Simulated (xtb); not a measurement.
**C3H10AsN (SMILES CC([AsH2])CN): GFN0-xTB**

What is the vertical singlet–triplet gap of C3H10AsN at GFN0-xTB? 

The calculation is run with xtb 6.7.1.

16 further runs of the same task are left out: 16 set aside as unsound or not needed.

## (1) The system as given

The species is C3H10AsN (15 atoms), meant as a singlet with charge 0. As SMILES, `CC([AsH2])CN`. The shape comes from GFN2-xTB, which is rough for such elements, and wasn't checked as a minimum. This is one conformer, not always the lowest.

Bond lengths: C1–C2 1.527 Å, C2–As3 1.998 Å, C2–C4 1.525 Å, C4–N5 1.454 Å, C1–H6 1.092 Å, C1–H7 1.092 Å, C1–H8 1.089 Å, C2–H9 1.096 Å, As3–H10 1.503 Å, As3–H11 1.506 Å, C4–H12 1.107 Å, C4–H13 1.097 Å, N5–H14 1.014 Å, N5–H15 1.014 Å. Some angles: C1–C2–As3 108.8°, C1–C2–C4 112.4°, As3–C2–C4 111.5°, C2–C4–N5 111.4°, C1–C2–H9 108.6°, As3–C2–H9 107.5°, C4–C2–H9 107.9°, C2–C1–H6 110.1°, C2–C1–H7 110.3°, C2–C1–H8 111.5°.

## (2) Energy and forces at GFN0-xTB

input.xyz

```xyz
15

C     -1.23856    -0.56479     0.86033
C      0.07168     0.18865     0.64533
As     1.53012    -0.76680     1.62072
C      0.40724     0.36315    -0.83253
N     -0.54639     1.24062    -1.49212
H     -1.41985    -0.70637     1.92757
H     -1.19115    -1.54912     0.39091
H     -2.08552    -0.01997     0.44613
H     -0.02290     1.18666     1.08912
H      2.64093     0.02048     0.98477
H      1.70298    -1.82116     0.55929
H      0.47656    -0.63720    -1.30233
H      1.39154     0.83872    -0.92055
H     -0.25523     1.42266    -2.44633
H     -1.46145     0.80445    -1.53032
```

Command:

```
$ xtb input.xyz --uhf 0 --grad --json --gfn 0 > xtb.out
```

What it wrote, cut to the lines that bear on the results:

```text
* xtb version 6.7.1
[...]
          :  # basis functions                  46          :
[...]
          :  # electrons                        32          :
[...]
 Zeroth order Hamiltonian       ...        0 min,  0.000 sec (  9.522%)
[...]
         ::                     SUMMARY                     ::
         :::::::::::::::::::::::::::::::::::::::::::::::::::::
         :: total energy             -17.289979180819 Eh    ::
         :: gradient norm              0.018113227444 Eh/a0 ::
         :: HOMO-LUMO gap              5.297430364613 eV    ::
         ::.................................................::
         :: H0 energy                -17.400590034163 Eh    ::
         :: repulsion energy           0.203043289071 Eh    ::
         :: electrostat energy        -0.075233482215 Eh    ::
         :: -> Gsolv                   0.000000000000 Eh    ::
         ::    -> Gsasa                0.000000000000 Eh    ::
         ::    -> Gshift               0.000000000000 Eh    ::
         :: dispersion energy         -0.004418774805 Eh    ::
         :: short-range corr.         -0.012780178708 Eh    ::
         :: add. restraining           0.000000000000 Eh    ::
         :: total charge              -0.000000000000 e     ::
         :::::::::::::::::::::::::::::::::::::::::::::::::::::
[...]
        16        2.0000           -0.4268240             -11.6145 (HOMO)
        17                         -0.2321470              -6.3170 (LUMO)
[...]
     #   Z          covCN         q      C6AA      α(0)
     1   6 C        3.819    -0.352    31.272     8.056
     2   6 C        3.792    -0.039    23.812     7.034
     3  33 As       2.975    -0.074   238.991    28.088
     4   6 C        3.777     0.219    19.270     6.330
     5   7 N        2.629    -1.117    56.994    11.302
     6   1 H        0.924     0.119     1.620     1.991
     7   1 H        0.924     0.115     1.657     2.013
     8   1 H        0.925     0.131     1.528     1.933
     9   1 H        0.924     0.109     1.709     2.044
    10   1 H        0.971     0.035     2.512     2.477
    11   1 H        0.971     0.035     2.516     2.479
    12   1 H        0.922     0.022     2.706     2.572
    13   1 H        0.924     0.053     2.286     2.365
    14   1 H        0.860     0.373     0.532     1.143
[...]
     #   Z sym  total        # sym  WBO       # sym  WBO       # sym  WBO
 ---------------------------------------------------------------------------
     1   6 C    3.979 --     2 C    1.012     8 H    0.977     7 H    0.977
                             6 H    0.974
     2   6 C    3.982 --     1 C    1.012     3 As   1.005     4 C    1.004
                             9 H    0.959
     3  33 As   3.055 --     2 C    1.005    10 H    0.970    11 H    0.970
     4   6 C    3.955 --     2 C    1.004     5 N    0.983    13 H    0.970
                            12 H    0.967
     5   7 N    2.974 --     4 C    0.983    14 H    0.976    15 H    0.974
     6   1 H    0.978 --     1 C    0.974
     7   1 H    0.976 --     1 C    0.977
     8   1 H    0.980 --     1 C    0.977
     9   1 H    0.981 --     2 C    0.959
    10   1 H    0.971 --     3 As   0.970
[...]
          | TOTAL ENERGY              -17.289979180819 Eh   |
          | GRADIENT NORM               0.018113227444 Eh/α |
          | HOMO-LUMO GAP               5.297430364613 eV   |
           -------------------------------------------------
[...]
```

Standard error:

```text
normal termination of xtb
```

Wall time 0.025 s (1 thread of Intel Xeon 6975P-C (Granite Rapids), shared host).

## (3) The triplet at the same level

mol.coord

```
$coord
     -2.340539188916     -1.067298417927      1.625788076799  c
      0.135455568613      0.356496833411      1.219496960005  c
      2.891507737812     -1.449041992363      3.062716924703  as
      0.769572066993      0.686254042158     -1.573253690535  c
     -1.032527457234      2.344432024733     -2.819698145077  n
     -2.683127638050     -1.334845842652      3.642579386045  h
     -2.250947273348     -2.927412534180      0.738712839377  h
     -3.941061627430     -0.037737830709      0.843063515979  h
     -0.043274728254      2.242462403048      2.058138516852  h
      4.990634414308      0.038701591032      1.860945595748  h
      3.218165795715     -3.441493629123      1.056904924242  h
      0.900567881952     -1.204133486612     -2.461047023884  h
      2.629629491462      1.584951095246     -1.739587384024  h
     -0.482314798788      2.688437768460     -4.622893710456  h
     -2.761740244834      1.520190180955     -2.891885683037  h
$end
```

Command:

```
$ xtb --grad --json --gfn 0 --uhf 2 --parallel 1 -- mol.coord | tee mol.out
```

What it wrote, cut to the lines that bear on the results:

```text
* xtb version 6.7.1
[...]
          :  # basis functions                  46          :
[...]
          :  # electrons                        32          :
[...]
 Zeroth order Hamiltonian       ...        0 min,  0.000 sec ( 10.132%)
[...]
         ::                     SUMMARY                     ::
         :::::::::::::::::::::::::::::::::::::::::::::::::::::
         :: total energy             -17.095315420644 Eh    ::
         :: gradient norm              0.140788323948 Eh/a0 ::
         :: HOMO-LUMO gap              0.258865314802 eV    ::
         ::.................................................::
         :: H0 energy                -17.205926273983 Eh    ::
         :: repulsion energy           0.203043289066 Eh    ::
         :: electrostat energy        -0.075233482214 Eh    ::
         :: -> Gsolv                   0.000000000000 Eh    ::
         ::    -> Gsasa                0.000000000000 Eh    ::
         ::    -> Gshift               0.000000000000 Eh    ::
         :: dispersion energy         -0.004418774805 Eh    ::
         :: short-range corr.         -0.012780178708 Eh    ::
         :: add. restraining           0.000000000000 Eh    ::
         :: total charge              -0.000000000000 e     ::
         :::::::::::::::::::::::::::::::::::::::::::::::::::::
[...]
        17        0.9934           -0.2321470              -6.3170 (HOMO)
        18        0.0066           -0.2226339              -6.0582 (LUMO)
[...]
          | TOTAL ENERGY              -17.095315420644 Eh   |
          | GRADIENT NORM               0.140788323948 Eh/α |
          | HOMO-LUMO GAP               0.258865314802 eV   |
           -------------------------------------------------
[...]
```

Standard error:

```text
normal termination of xtb
```

Wall time 0.025 s (1 thread of Intel Xeon 6975P-C (Granite Rapids), shared host).

## (4) What came out

At GFN0-xTB:

| quantity | value |
| --- | --- |
| singlet: total energy | -17.28998 Eh |
| singlet: dipole moment | 1.60 D |
| singlet: HOMO energy | -11.61 eV |
| singlet: LUMO energy | -6.32 eV |
| singlet: HOMO–LUMO gap | 5.30 eV |
| singlet: dispersion energy | -11.60 kJ/mol |
| singlet: largest force on an atom | 0.446 eV/Å |
| singlet: mean polarisability (D4 model) | 81.0 bohr³ |
| triplet: total energy | -17.09532 Eh |
| triplet: dipole moment | 3.06 D |
| triplet: HOMO energy (partly filled) | -6.32 eV |
| triplet: LUMO energy | -6.06 eV |
| triplet: dispersion energy | -11.60 kJ/mol |
| triplet: largest force on an atom | 5.105 eV/Å |
| triplet: mean polarisability (D4 model) | 81.0 bohr³ |
| vertical energy of the triplet above the singlet | 5.297 eV |

In words: The method runs without spin polarisation, so open shells lack the exchange term that lowers high spin: such gaps come out too high and can have the wrong sign. The largest force (singlet) is 0.45 eV/Å: the shape isn't a stationary point for this species at this level. At this shape the triplet lies 5.30 eV (511 kJ/mol) above the singlet.
